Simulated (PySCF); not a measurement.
**C₃H₇ClOSi: core binding energies at several levels of theory**

How much do the core binding energies of C₃H₇ClOSi (`C=CCO[SiH2]Cl`) depend on the level of theory, and what does each level cost?

The runs use PySCF 2.14.0, with density-fitted response routines of our own; the level of theory stands in each step. All values are computed, except where a source is named. Atoms count from 0, in the outputs and in this text.

**1. The starting structure**

13 atoms, charge 0, multiplicity 1; geometry from: GFN2-xTB. The atoms were then displaced at random by about 0.01 Å, so the start is not that level's minimum.

Bonds of the start (Å): C0–C1 1.29, C1–C2 1.48, C2–O3 1.45, O3–Si4 1.58, Si4–Cl5 1.99, C0–H6 1.09, C0–H7 1.08, C1–H8 1.06, C2–H9 1.11, C2–H10 1.11, Si4–H11 1.48, Si4–H12 1.44.

**2. Geometry optimisation at PBE0-D3(BJ)/def2-SVP**

Job settings and geometry (Å):

```
{"job": {"xc": "PBE0", "basis": "def2-SVP", "d3": "d3bj", "grid": 1, "shake": 0.01, "kind": "geom"}, "charge": 0, "multiplicity": 1}
C     -2.600980     0.122780    -0.297900
C     -1.408860    -0.321660    -0.499950
C     -0.275740    -0.113270     0.433880
O      0.901710     0.331060    -0.276630
Si     2.440180     0.103650    -0.011740
Cl     3.276020     1.037560    -1.559050
H     -2.865650     0.722450     0.572860
H     -3.402760    -0.030410    -1.006570
H     -1.156350    -0.880820    -1.363400
H     -0.027430    -1.059790     0.960740
H     -0.515250     0.631200     1.215130
H      2.876280     0.738490     1.253280
H      2.764650    -1.298130    -0.014710
```

Run with:

```console
$ OMP_NUM_THREADS=1 python probes_run.py task.json out
```

One launch serves the whole session: the jobs run in the order shown.

What it wrote:

```text
step   0  E = -942.61200200  max force = 0.076118
step   1  E = -942.62400912  max force = 0.012327
step   2  E = -942.62443037  max force = 0.002861
step   3  E = -942.62441984  max force = 0.003207
step   4  E = -942.62454716  max force = 0.000813
step   5  E = -942.62459028  max force = 0.000489
step   6  E = -942.62464454  max force = 0.000574
step   7  E = -942.62470523  max force = 0.000605
step   8  E = -942.62477136  max force = 0.000854
step   9  E = -942.62484482  max force = 0.001378
step  10  E = -942.62487423  max force = 0.001207
step  11  E = -942.62460871  max force = 0.002773
step  12  E = -942.62493930  max force = 0.001469
step  13  E = -942.62497475  max force = 0.001540
step  14  E = -942.62530989  max force = 0.002403
step  15  E = -942.62572076  max force = 0.002851
step  16  E = -942.62593931  max force = 0.004435
step  17  E = -942.62618386  max force = 0.003120
step  18  E = -942.62638022  max force = 0.003077
step  19  E = -942.62713550  max force = 0.002127
step  20  E = -942.62724132  max force = 0.005964
step  21  E = -942.62826033  max force = 0.002453
step  22  E = -942.62847618  max force = 0.001269
step  23  E = -942.62878735  max force = 0.001144
step  24  E = -942.62769029  max force = 0.003175
step  25  E = -942.62864629  max force = 0.001928
step  26  E = -942.62885698  max force = 0.000617
step  27  E = -942.62891040  max force = 0.000888
step  28  E = -942.62901192  max force = 0.000842
step  29  E = -942.62916415  max force = 0.001843
step  30  E = -942.62919382  max force = 0.002587
step  31  E = -942.62924817  max force = 0.001325
step  32  E = -942.62926963  max force = 0.000384
step  33  E = -942.62927377  max force = 0.000137
optimisation converged
```

Run time: 6.2 min. Hardware: 1 thread of Arm Neoverse N1, shared host; peak memory 0.53 GiB.

Along the way: (not every step is listed) (the energy doesn't fall at every step)

```tsv
step	energy from step 0 (eV)	largest force component (eV/Å)
0	0.0000	3.9141
1	-0.3267	0.6339
2	-0.3382	0.1471
3	-0.3379	0.1649
4	-0.3414	0.0418
5	-0.3425	0.0251
6	-0.3440	0.0295
7	-0.3457	0.0311
8	-0.3475	0.0439
10	-0.3503	0.0621
12	-0.3520	0.0755
14	-0.3621	0.1236
16	-0.3793	0.2281
18	-0.3913	0.1582
20	-0.4147	0.3067
22	-0.4483	0.0653
24	-0.4269	0.1633
26	-0.4586	0.0317
28	-0.4629	0.0433
29	-0.4670	0.0948
30	-0.4678	0.1330
31	-0.4693	0.0681
32	-0.4699	0.0197
33	-0.4700	0.0070
```

Distances of close pairs at the start and the end, largest changes first:

```tsv
bond	before (Å)	after (Å)	change (Å)
Si4–Cl5	1.991	2.074	+0.082
O3–Si4	1.578	1.648	+0.070
Si4–H12	1.439	1.490	+0.051
C0–C1	1.288	1.332	+0.044
C1–H8	1.059	1.096	+0.037
C2–O3	1.445	1.415	-0.030
C1–C2	1.483	1.496	+0.013
C0–H7	1.081	1.093	+0.012
```

The end geometry stands in the next job.

```tsv
at the end point	value
point group (found at 0.08 Å tolerance)	C1
rotational constants (GHz, main isotopes)	3.949, 1.237, 0.983
dipole moment (D)	1.51
```

**3. Core holes by ΔSCF: SCAN, X2C**

Job settings and geometry (Å):

```
{"job": {"kind": "xps"}, "charge": 0, "multiplicity": 1}
C     -2.468587     0.136934    -0.439918
C     -1.156637    -0.070679    -0.541590
C     -0.258591    -0.335447     0.625045
O      0.812974     0.586741     0.680898
Si     2.329220     0.324209     0.091384
Cl     2.329417     0.238764    -1.980552
H     -2.971614     0.144939     0.532931
H     -3.091847     0.303469    -1.322186
H     -0.669800    -0.064790    -1.524064
H      0.129520    -1.372740     0.566837
H     -0.823853    -0.254861     1.567394
H      3.159297     1.473660     0.516375
H      2.851937    -0.989193     0.561762
```

Level: delta-SCF UKS SCAN, pcX-2 on the ionised atom, pcseg-1 elsewhere, spin-free X2C.

What it wrote:

```text
ground state, core basis on atom 0 (C), 158 functions
  cycle   1  E = -945.20200354  |g| = 6.84e-01
  cycle   2  E = -944.96162987  |g| = 1.29e+00
  cycle   3  E = -945.29599484  |g| = 1.92e-01
  cycle   4  E = -945.30409563  |g| = 5.58e-02
  cycle   5  E = -945.30476951  |g| = 2.69e-02
  cycle   6  E = -945.30493787  |g| = 1.03e-02
  cycle   7  E = -945.30496784  |g| = 1.35e-03
  cycle   8  E = -945.30496801  |g| = 4.58e-04
  E(ground) = -945.35042480 Eh
hole in C 1s of atom 0
  cycle   1  E = -934.05284046  |g| = 1.50e+00
  cycle   2  E = -932.10573007  |g| = 2.07e+00
  cycle   3  E = -934.37523292  |g| = 6.27e-01
  cycle   4  E = -934.54955757  |g| = 3.97e-01
  cycle   5  E = -934.61608996  |g| = 1.62e-01
  cycle   6  E = -934.62803411  |g| = 3.53e-02
  cycle   7  E = -934.62853877  |g| = 1.86e-02
  cycle   8  E = -934.62866144  |g| = 9.07e-03
  cycle   9  E = -934.62870340  |g| = 2.73e-03
  cycle  10  E = -934.62871081  |g| = 1.61e-03
  cycle  11  E = -934.62871560  |g| = 7.31e-04
  cycle  12  E = -934.62871642  |g| = 2.69e-04
  E(ion) = -934.67358214 Eh   <S^2> = 0.7864   hole on atom = 1.000   binding energy = 290.532 eV
ground state, core basis on atom 1 (C), 158 functions
  cycle   1  E = -945.30566611  |g| = 6.26e-02
  cycle   2  E = -945.30488326  |g| = 6.19e-02
  cycle   3  E = -945.30549243  |g| = 3.89e-02
  cycle   4  E = -945.30589556  |g| = 6.05e-03
  cycle   5  E = -945.30590349  |g| = 9.38e-04
  cycle   6  E = -945.30590312  |g| = 4.02e-04
  E(ground) = -945.35137669 Eh
hole in C 1s of atom 1
  cycle   1  E = -934.04671365  |g| = 1.51e+00
  cycle   2  E = -931.70062614  |g| = 2.24e+00
  cycle   3  E = -934.36125453  |g| = 6.16e-01
  cycle   4  E = -934.53002002  |g| = 4.36e-01
  cycle   5  E = -934.60882265  |g| = 1.56e-01
  cycle   6  E = -934.62011089  |g| = 4.94e-02
  cycle   7  E = -934.62134331  |g| = 1.88e-02
  cycle   8  E = -934.62151561  |g| = 1.06e-02
  cycle   9  E = -934.62159701  |g| = 4.52e-03
  cycle  10  E = -934.62164156  |g| = 3.05e-03
  cycle  11  E = -934.62166818  |g| = 1.94e-03
  cycle  12  E = -934.62167893  |g| = 6.92e-04
  cycle  13  E = -934.62168097  |g| = 2.79e-04
  E(ion) = -934.66633107 Eh   <S^2> = 0.8114   hole on atom = 1.000   binding energy = 290.755 eV
ground state, core basis on atom 2 (C), 158 functions
  cycle   1  E = -945.30613677  |g| = 5.91e-02
  cycle   2  E = -945.30587782  |g| = 3.72e-02
  cycle   3  E = -945.30579255  |g| = 4.06e-02
  cycle   4  E = -945.30624383  |g| = 6.07e-03
  cycle   5  E = -945.30625337  |g| = 8.93e-04
  cycle   6  E = -945.30625170  |g| = 3.88e-04
  E(ground) = -945.35108961 Eh
hole in C 1s of atom 2
  cycle   1  E = -933.99070657  |g| = 1.51e+00
  cycle   2  E = -931.05875158  |g| = 2.63e+00
  cycle   3  E = -934.12946965  |g| = 9.29e-01
  cycle   4  E = -934.45412180  |g| = 5.04e-01
  cycle   5  E = -934.54406252  |g| = 1.27e-01
  cycle   6  E = -934.54997240  |g| = 4.54e-02
  cycle   7  E = -934.55108884  |g| = 1.87e-02
  cycle   8  E = -934.55125975  |g| = 9.34e-03
  cycle   9  E = -934.55131440  |g| = 3.45e-03
  cycle  10  E = -934.55132734  |g| = 1.92e-03
  cycle  11  E = -934.55133665  |g| = 1.04e-03
  cycle  12  E = -934.55134077  |g| = 7.99e-04
  cycle  13  E = -934.55134407  |g| = 6.29e-04
  cycle  14  E = -934.55134875  |g| = 4.34e-04
  E(ion) = -934.59498295 Eh   <S^2> = 0.7752   hole on atom = 1.000   binding energy = 292.689 eV
ground state, core basis on atom 3 (O), 158 functions
  cycle   1  E = -945.33661860  |g| = 1.01e-01
  cycle   2  E = -945.33544494  |g| = 9.29e-02
  cycle   3  E = -945.33637408  |g| = 6.09e-02
  cycle   4  E = -945.33702633  |g| = 6.74e-03
  cycle   5  E = -945.33703838  |g| = 2.50e-03
  cycle   6  E = -945.33704023  |g| = 5.16e-04
  cycle   7  E = -945.33704162  |g| = 9.04e-05
  E(ground) = -945.38001392 Eh
hole in O 1s of atom 3
  cycle   1  E = -924.71631502  |g| = 2.23e+00
  cycle   2  E = -923.61327258  |g| = 2.50e+00
  cycle   3  E = -925.33657521  |g| = 6.61e-01
  cycle   4  E = -925.43267816  |g| = 4.50e-01
  cycle   5  E = -925.54018032  |g| = 1.59e-01
  cycle   6  E = -925.55302401  |g| = 5.32e-02
  cycle   7  E = -925.55439930  |g| = 7.51e-03
  cycle   8  E = -925.55442387  |g| = 4.27e-03
  cycle   9  E = -925.55443443  |g| = 1.70e-03
  cycle  10  E = -925.55443848  |g| = 7.67e-04
  cycle  11  E = -925.55443887  |g| = 6.36e-04
  cycle  12  E = -925.55444130  |g| = 5.03e-04
  cycle  13  E = -925.55444442  |g| = 3.09e-04
  E(ion) = -925.59705785 Eh   <S^2> = 0.7636   hole on atom = 1.000   binding energy = 538.322 eV
ground state, core basis on atom 4 (Si), 169 functions
  cycle   1  E = -945.40505919  |g| = 3.01e-01
  cycle   2  E = -945.40186108  |g| = 1.63e-01
  cycle   3  E = -945.40038575  |g| = 1.81e-01
  cycle   4  E = -945.40649028  |g| = 2.01e-02
  cycle   5  E = -945.40656636  |g| = 5.75e-03
  cycle   6  E = -945.40657393  |g| = 1.70e-03
  cycle   7  E = -945.40657320  |g| = 3.97e-04
  E(ground) = -945.41173909 Eh
hole in Si 1s of atom 4
  cycle   1  E = -876.42299936  |g| = 4.35e+00
  cycle   2  E = -874.58122921  |g| = 2.68e+00
  cycle   3  E = -872.63657654  |g| = 2.26e+00
  cycle   4  E = -877.37826658  |g| = 4.19e-01
  cycle   5  E = -877.42416835  |g| = 3.37e-01
  cycle   6  E = -877.46712885  |g| = 1.53e-01
  cycle   7  E = -877.47634742  |g| = 3.42e-02
  cycle   8  E = -877.47679989  |g| = 1.60e-02
  cycle   9  E = -877.47694057  |g| = 6.28e-03
  cycle  10  E = -877.47696008  |g| = 2.79e-03
  cycle  11  E = -877.47696523  |g| = 5.31e-04
  cycle  12  E = -877.47696519  |g| = 1.36e-04
  E(ion) = -877.48759310 Eh   <S^2> = 0.7523   hole on atom = 1.000   binding energy = 1848.310 eV
hole in Si 2p of atom 4
  cycle   1  E = -941.08534453  |g| = 1.24e+00
  cycle   2  E = -939.40961990  |g| = 1.76e+00
  cycle   3  E = -941.13120484  |g| = 6.63e-01
  cycle   4  E = -941.39945780  |g| = 1.12e-01
  cycle   5  E = -941.40039928  |g| = 1.37e-01
  cycle   6  E = -941.40760065  |g| = 4.99e-02
  cycle   7  E = -941.40864513  |g| = 7.65e-03
  cycle   8  E = -941.40865961  |g| = 5.79e-03
  cycle   9  E = -941.40867865  |g| = 1.42e-03
  cycle  10  E = -941.40867912  |g| = 2.73e-04
  E(ion) = -941.42235097 Eh   <S^2> = 0.7516   hole on atom = 1.003   binding energy = 108.557 eV
  2p3/2 = 108.305 eV   2p1/2 = 108.931 eV
ground state, core basis on atom 5 (Cl), 169 functions
  cycle   1  E = -945.48922597  |g| = 4.85e-01
  cycle   2  E = -945.48920640  |g| = 5.66e-02
  cycle   3  E = -945.48867936  |g| = 7.00e-02
  cycle   4  E = -945.48969385  |g| = 1.74e-02
  cycle   5  E = -945.48974537  |g| = 5.05e-03
  cycle   6  E = -945.48974966  |g| = 8.41e-04
  cycle   7  E = -945.48975203  |g| = 2.44e-04
  E(ground) = -945.51832851 Eh
hole in Cl 1s of atom 5
  cycle   1  E = -840.28977722  |g| = 5.47e+00
  cycle   2  E = -839.67633364  |g| = 2.42e+00
  cycle   3  E = -836.87270693  |g| = 2.19e+00
  cycle   4  E = -841.49331898  |g| = 2.78e-01
  cycle   5  E = -841.51691391  |g| = 1.77e-01
  cycle   6  E = -841.53134974  |g| = 9.00e-02
  cycle   7  E = -841.53406125  |g| = 3.91e-02
  cycle   8  E = -841.53468656  |g| = 7.52e-03
  cycle   9  E = -841.53470500  |g| = 3.27e-03
  cycle  10  E = -841.53470957  |g| = 1.57e-03
  cycle  11  E = -841.53471011  |g| = 5.02e-04
  cycle  12  E = -841.53471109  |g| = 1.27e-04
  E(ion) = -841.57151785 Eh   <S^2> = 0.7520   hole on atom = 1.000   binding energy = 2828.537 eV
hole in Cl 2p of atom 5
  cycle   1  E = -937.42610588  |g| = 1.71e+00
  cycle   2  E = -936.58994590  |g| = 1.61e+00
  cycle   3  E = -937.67029142  |g| = 5.95e-01
  cycle   4  E = -937.87866699  |g| = 1.69e-01
  cycle   5  E = -937.88503247  |g| = 1.27e-01
  cycle   6  E = -937.89036077  |g| = 5.21e-02
  cycle   7  E = -937.89156386  |g| = 6.11e-03
  cycle   8  E = -937.89158306  |g| = 1.62e-03
  cycle   9  E = -937.89158423  |g| = 1.14e-03
  cycle  10  E = -937.89158371  |g| = 3.75e-04
  E(ion) = -937.92854310 Eh   <S^2> = 0.7519   hole on atom = 1.001   binding energy = 206.529 eV
  2p3/2 = 205.942 eV   2p1/2 = 207.596 eV
```

Wall time 1.8 min (1 thread of Arm Neoverse N1, shared host); peak memory 0.63 GiB.

Binding energies by hole, beside the orbital energy of the ground state; the difference holds orbital relaxation and, for a density functional, its self-interaction error:

```tsv
hole	stands for	environment	ΔSCF (eV; 2p as the shell's mean)	−ε (eV)	⟨S²⟩
C1s on C0	C0	terminal =CH2 carbon	290.53	273.8	0.786
C1s on C1	C1	alkene CH	290.75	274.0	0.811
C1s on C2	C2	allylic sp3 CH2 bonded to O	292.69	275.6	0.775
O1s on O3	O3	oxygen bonded to C, Si	538.32	517.1	0.764
Si1s on Si4	Si4	silicon bonded to Cl, O, 2 H	1848.31	1794.9	0.752
Si2p on Si4	Si4	silicon bonded to Cl, O, 2 H	108.51	97.6	0.752
Cl1s on Cl5	Cl5	chlorine bonded to Si	2828.54	2763.6	0.752
Cl2p on Cl5	Cl5	chlorine bonded to Si	206.49	193.4	0.752
```

With the spin-orbit splitting: Si4 2p3/2 108.30, 2p1/2 108.93 eV; Cl5 2p3/2 205.94, 2p1/2 207.60 eV. The table gives each 2p level as the mean over the whole 2p shell (two parts 2p3/2, one part 2p1/2), which differs a little from the single hole in the log.

**4. Core holes by ΔSCF: B3LYP, X2C**

Same as in step 3 but for these lines:

```diff
@@ -1,2 +1,2 @@
-{"job": {"kind": "xps"}, "charge": 0, "multiplicity": 1}
+{"job": {"kind": "xps", "xc": "B3LYP"}, "charge": 0, "multiplicity": 1}
 C     -2.468587     0.136934    -0.439918
```

Level: delta-SCF UKS B3LYP, pcX-2 on the ionised atom, pcseg-1 elsewhere, spin-free X2C.

What it wrote:

```text
ground state, core basis on atom 0 (C), 158 functions
  cycle   1  E = -945.29921473  |g| = 6.90e-01
  cycle   2  E = -945.12525183  |g| = 1.17e+00
  cycle   3  E = -945.39530201  |g| = 1.39e-01
  cycle   4  E = -945.39940640  |g| = 4.30e-02
  cycle   5  E = -945.39985375  |g| = 1.50e-02
  cycle   6  E = -945.39990616  |g| = 5.26e-03
  cycle   7  E = -945.39991321  |g| = 4.29e-04
  E(ground) = -945.39889900 Eh
hole in C 1s of atom 0
  cycle   1  E = -934.15131332  |g| = 1.51e+00
  cycle   2  E = -932.28575641  |g| = 2.04e+00
  cycle   3  E = -934.48822136  |g| = 6.02e-01
  cycle   4  E = -934.66890938  |g| = 3.15e-01
  cycle   5  E = -934.71034489  |g| = 1.28e-01
  cycle   6  E = -934.71776246  |g| = 2.61e-02
  cycle   7  E = -934.71806311  |g| = 1.18e-02
  cycle   8  E = -934.71812156  |g| = 5.10e-03
  cycle   9  E = -934.71813853  |g| = 1.59e-03
  cycle  10  E = -934.71814192  |g| = 9.68e-04
  cycle  11  E = -934.71814568  |g| = 3.92e-04
  E(ion) = -934.71713850 Eh   <S^2> = 0.7697   hole on atom = 1.000   binding energy = 290.666 eV
ground state, core basis on atom 1 (C), 158 functions
  cycle   1  E = -945.40066930  |g| = 4.35e-02
  cycle   2  E = -945.40053352  |g| = 2.87e-02
  cycle   3  E = -945.40058881  |g| = 2.44e-02
  cycle   4  E = -945.40073812  |g| = 2.79e-03
  cycle   5  E = -945.40074101  |g| = 3.29e-04
  E(ground) = -945.39946736 Eh
hole in C 1s of atom 1
  cycle   1  E = -934.14666728  |g| = 1.52e+00
  cycle   2  E = -931.97093827  |g| = 2.18e+00
  cycle   3  E = -934.48280823  |g| = 5.88e-01
  cycle   4  E = -934.65781540  |g| = 3.42e-01
  cycle   5  E = -934.70489864  |g| = 1.15e-01
  cycle   6  E = -934.71122954  |g| = 3.12e-02
  cycle   7  E = -934.71174159  |g| = 1.05e-02
  cycle   8  E = -934.71180391  |g| = 5.10e-03
  cycle   9  E = -934.71183006  |g| = 2.26e-03
  cycle  10  E = -934.71184381  |g| = 1.29e-03
  cycle  11  E = -934.71184898  |g| = 4.28e-04
  E(ion) = -934.71065391 Eh   <S^2> = 0.7757   hole on atom = 1.000   binding energy = 290.857 eV
ground state, core basis on atom 2 (C), 158 functions
  cycle   1  E = -945.40029385  |g| = 4.40e-02
  cycle   2  E = -945.40026844  |g| = 2.17e-02
  cycle   3  E = -945.40031827  |g| = 1.50e-02
  cycle   4  E = -945.40036298  |g| = 3.13e-03
  cycle   5  E = -945.40036531  |g| = 2.98e-04
  E(ground) = -945.39941260 Eh
hole in C 1s of atom 2
  cycle   1  E = -934.08836202  |g| = 1.51e+00
  cycle   2  E = -932.47379345  |g| = 2.31e+00
  cycle   3  E = -934.51150948  |g| = 5.22e-01
  cycle   4  E = -934.58116253  |g| = 3.90e-01
  cycle   5  E = -934.64049284  |g| = 7.24e-02
  cycle   6  E = -934.64255802  |g| = 1.85e-02
  cycle   7  E = -934.64273542  |g| = 7.79e-03
  cycle   8  E = -934.64276537  |g| = 3.10e-03
  cycle   9  E = -934.64277038  |g| = 1.13e-03
  cycle  10  E = -934.64277259  |g| = 5.30e-04
  cycle  11  E = -934.64277268  |g| = 1.45e-04
  E(ion) = -934.64176483 Eh   <S^2> = 0.7611   hole on atom = 1.000   binding energy = 292.731 eV
ground state, core basis on atom 3 (O), 158 functions
  cycle   1  E = -945.42979627  |g| = 7.10e-02
  cycle   2  E = -945.42941228  |g| = 5.90e-02
  cycle   3  E = -945.42979958  |g| = 3.57e-02
  cycle   4  E = -945.43000869  |g| = 3.24e-03
  cycle   5  E = -945.43001394  |g| = 8.95e-04
  cycle   6  E = -945.43001257  |g| = 2.51e-04
  E(ground) = -945.42924632 Eh
hole in O 1s of atom 3
  cycle   1  E = -924.82560524  |g| = 2.24e+00
  cycle   2  E = -924.10823324  |g| = 2.36e+00
  cycle   3  E = -925.55602213  |g| = 4.75e-01
  cycle   4  E = -925.60318252  |g| = 3.08e-01
  cycle   5  E = -925.65362864  |g| = 8.26e-02
  cycle   6  E = -925.65659424  |g| = 2.76e-02
  cycle   7  E = -925.65697253  |g| = 2.64e-03
  cycle   8  E = -925.65697615  |g| = 1.13e-03
  cycle   9  E = -925.65697549  |g| = 3.36e-04
  E(ion) = -925.65612277 Eh   <S^2> = 0.7573   hole on atom = 1.000   binding energy = 538.054 eV
ground state, core basis on atom 4 (Si), 169 functions
  cycle   1  E = -945.47339933  |g| = 1.76e-01
  cycle   2  E = -945.47253569  |g| = 1.02e-01
  cycle   3  E = -945.47303774  |g| = 8.13e-02
  cycle   4  E = -945.47422557  |g| = 1.29e-02
  cycle   5  E = -945.47425628  |g| = 2.50e-03
  cycle   6  E = -945.47425775  |g| = 6.23e-04
  cycle   7  E = -945.47425734  |g| = 1.23e-04
  E(ground) = -945.47412328 Eh
hole in Si 1s of atom 4
  cycle   1  E = -876.52780699  |g| = 4.39e+00
  cycle   2  E = -875.30930780  |g| = 2.54e+00
  cycle   3  E = -873.57528331  |g| = 1.97e+00
  cycle   4  E = -877.24958397  |g| = 6.61e-01
  cycle   5  E = -877.56554218  |g| = 2.48e-01
  cycle   6  E = -877.58949490  |g| = 1.32e-01
  cycle   7  E = -877.59859738  |g| = 4.00e-02
  cycle   8  E = -877.59918415  |g| = 1.85e-02
  cycle   9  E = -877.59934064  |g| = 5.92e-03
  cycle  10  E = -877.59936286  |g| = 1.53e-03
  cycle  11  E = -877.59936366  |g| = 3.56e-04
  E(ion) = -877.59920476 Eh   <S^2> = 0.7518   hole on atom = 1.000   binding energy = 1846.971 eV
hole in Si 2p of atom 4
  cycle   1  E = -941.16045306  |g| = 1.23e+00
  cycle   2  E = -940.72324363  |g| = 1.34e+00
  cycle   3  E = -941.39687080  |g| = 3.82e-01
  cycle   4  E = -941.48217070  |g| = 8.68e-02
  cycle   5  E = -941.48513324  |g| = 4.73e-02
  cycle   6  E = -941.48594713  |g| = 1.91e-02
  cycle   7  E = -941.48610223  |g| = 2.87e-03
  cycle   8  E = -941.48610522  |g| = 1.40e-03
  cycle   9  E = -941.48610750  |g| = 6.54e-04
  cycle  10  E = -941.48610720  |g| = 1.92e-04
  E(ion) = -941.48601672 Eh   <S^2> = 0.7522   hole on atom = 1.002   binding energy = 108.522 eV
  2p3/2 = 108.263 eV   2p1/2 = 108.886 eV
ground state, core basis on atom 5 (Cl), 169 functions
  cycle   1  E = -945.58261632  |g| = 2.63e-01
  cycle   2  E = -945.58272849  |g| = 4.74e-02
  cycle   3  E = -945.58267322  |g| = 4.27e-02
  cycle   4  E = -945.58299687  |g| = 1.32e-02
  cycle   5  E = -945.58302901  |g| = 2.38e-03
  cycle   6  E = -945.58303076  |g| = 2.49e-04
  E(ground) = -945.58215291 Eh
hole in Cl 1s of atom 5
  cycle   1  E = -840.47760483  |g| = 5.52e+00
  cycle   2  E = -841.05830803  |g| = 2.10e+00
  cycle   3  E = -841.54568542  |g| = 6.87e-01
  cycle   4  E = -841.65970216  |g| = 4.08e-01
  cycle   5  E = -841.71967818  |g| = 1.25e-01
  cycle   6  E = -841.72553221  |g| = 1.67e-02
  cycle   7  E = -841.72559512  |g| = 1.30e-02
  cycle   8  E = -841.72567977  |g| = 2.43e-03
  cycle   9  E = -841.72568259  |g| = 2.07e-04
  E(ion) = -841.72486110 Eh   <S^2> = 0.7512   hole on atom = 1.000   binding energy = 2826.101 eV
hole in Cl 2p of atom 5
  cycle   1  E = -937.54368352  |g| = 1.66e+00
  cycle   2  E = -937.65072627  |g| = 1.17e+00
  cycle   3  E = -937.97712805  |g| = 2.61e-01
  cycle   4  E = -937.99266311  |g| = 1.86e-01
  cycle   5  E = -938.00547211  |g| = 2.59e-02
  cycle   6  E = -938.00574794  |g| = 9.53e-03
  cycle   7  E = -938.00579252  |g| = 2.44e-03
  cycle   8  E = -938.00579580  |g| = 8.13e-04
  cycle   9  E = -938.00579649  |g| = 1.16e-04
  E(ion) = -938.00507794 Eh   <S^2> = 0.7520   hole on atom = 1.001   binding energy = 206.183 eV
  2p3/2 = 205.542 eV   2p1/2 = 207.192 eV
```

It took 2.3 min on 1 thread of Arm Neoverse N1, shared host; peak memory 0.72 GiB.

The holes in one table. −ε is the ground-state orbital energy:

```tsv
hole	stands for	environment	ΔSCF (eV; 2p as the shell's mean)	−ε (eV)	⟨S²⟩
C1s on C0	C0	terminal =CH2 carbon	290.67	277.2	0.770
C1s on C1	C1	alkene CH	290.86	277.3	0.776
C1s on C2	C2	allylic sp3 CH2 bonded to O	292.73	278.9	0.761
O1s on O3	O3	oxygen bonded to C, Si	538.05	521.3	0.757
Si1s on Si4	Si4	silicon bonded to Cl, O, 2 H	1846.97	1804.5	0.752
Si2p on Si4	Si4	silicon bonded to Cl, O, 2 H	108.47	100.2	0.752
Cl1s on Cl5	Cl5	chlorine bonded to Si	2826.10	2771.9	0.751
Cl2p on Cl5	Cl5	chlorine bonded to Si	206.09	196.1	0.752
```

With the spin-orbit splitting: Si4 2p3/2 108.26, 2p1/2 108.89 eV; Cl5 2p3/2 205.54, 2p1/2 207.19 eV. The table gives each 2p level as the mean over the whole 2p shell (two parts 2p3/2, one part 2p1/2), which differs a little from the single hole in the log.

(Continued in part 2 of 4.)
